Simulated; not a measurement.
A first try at vertical spin-state energies of ClGe2H6N, SMILES [NH2][GeH]([Cl])[GeH3], using the Python package of the program (0.2.0).

The script, `clge2h6n_spin.py`:
```python
"""Gap between spin states of ClGe2H6N at one geometry."""

import dft as az
from ase import Atoms

atoms = Atoms(["N", "Ge", "Cl", "Ge", "H", "H", "H", "H", "H", "H"], positions=[
    [-0.4199, 0.8282, -1.6374],
    [0.6973, 0.2908, -0.3192],
    [2.2148, -0.9355, -1.2157],
    [-0.4354, -0.9783, 1.2954],
    [0.0884, 1.474, -2.3096],
    [-1.171, 1.5053, -1.1844],
    [1.3732, 1.5235, 0.3775],
    [-1.1121, -2.2001, 0.5975],
    [-1.6166, -0.0918, 1.9681],
    [0.4644, -1.4673, 2.4307],
])
system = az.Crystal.molecule_from_ase(atoms)

calc = system
calc = calc.basis(gaussian="def2-SVP")
calc = calc.functional("HF")
found = {}
for unpaired in [0, 2]:
    data = calc.spin("collinear", total=unpaired).run(threads=1, backend="cpu").report
    s = unpaired / 2
    found[unpaired] = data["free_energy_ev"]
    print(f"2S+1 = {unpaired + 1}: E = {found[unpaired]:.5f} eV, <S^2> = {abs(data['mean_field']['state']['spin_squared']):.3f} (pure state {s * (s + 1):.2f})")
lowest = min(found, key=found.get)
for unpaired, e in found.items():
    print(f"multiplicity {unpaired + 1}: {23.060548 * (e - found[lowest]):.1f} kcal/mol above the lowest")
```

```console
$ python clge2h6n_spin.py
Traceback (most recent call last):
  File "clge2h6n_spin.py", line 21, in <module>
    calc = calc.basis(gaussian="def2-SVP")
           ^^^^^^^^^^
AttributeError: 'Crystal' object has no attribute 'basis'
$ echo $?
1
```

Why does it end like this?

The fault: settings are called on the crystal, without .calculation(). The correction:

Script `clge2h6n_spin.py`:
```python
"""Gap between spin states of ClGe2H6N at one geometry."""

import dft as az
from ase import Atoms

atoms = Atoms(["N", "Ge", "Cl", "Ge", "H", "H", "H", "H", "H", "H"], positions=[
    [-0.4199, 0.8282, -1.6374],
    [0.6973, 0.2908, -0.3192],
    [2.2148, -0.9355, -1.2157],
    [-0.4354, -0.9783, 1.2954],
    [0.0884, 1.474, -2.3096],
    [-1.171, 1.5053, -1.1844],
    [1.3732, 1.5235, 0.3775],
    [-1.1121, -2.2001, 0.5975],
    [-1.6166, -0.0918, 1.9681],
    [0.4644, -1.4673, 2.4307],
])
system = az.Crystal.molecule_from_ase(atoms)

calc = system.calculation()
calc = calc.basis(gaussian="def2-SVP")
calc = calc.functional("HF")
found = {}
for unpaired in [0, 2]:
    data = calc.spin("collinear", total=unpaired).run(threads=1, backend="cpu").report
    s = unpaired / 2
    found[unpaired] = data["free_energy_ev"]
    print(f"2S+1 = {unpaired + 1}: E = {found[unpaired]:.5f} eV, <S^2> = {abs(data['mean_field']['state']['spin_squared']):.3f} (pure state {s * (s + 1):.2f})")
lowest = min(found, key=found.get)
for unpaired, e in found.items():
    print(f"multiplicity {unpaired + 1}: {23.060548 * (e - found[lowest]):.1f} kcal/mol above the lowest")
```

After the fix:

```console
$ python clge2h6n_spin.py
2S+1 = 1: E = -127009.18294 eV, <S^2> = 0.000 (pure state 0.00)
2S+1 = 3: E = -127003.28338 eV, <S^2> = 2.010 (pure state 2.00)
multiplicity 1: 0.0 kcal/mol above the lowest
multiplicity 3: 136.0 kcal/mol above the lowest
```

Reading the output:
- Total energies depend on the basis set; only differences at equal settings carry meaning.
- The geometry is a force-field or estimated start, not a minimum of this method, and the basis set is short of its limit. All parts are taken at fixed geometry, without zero-point energy.
- Hartree-Fock leaves correlation out, so it favours high-spin states too much.
- It ran for 86 s on 1 thread of Arm Neoverse V1, on a shared host, peak memory 0.73 GiB.
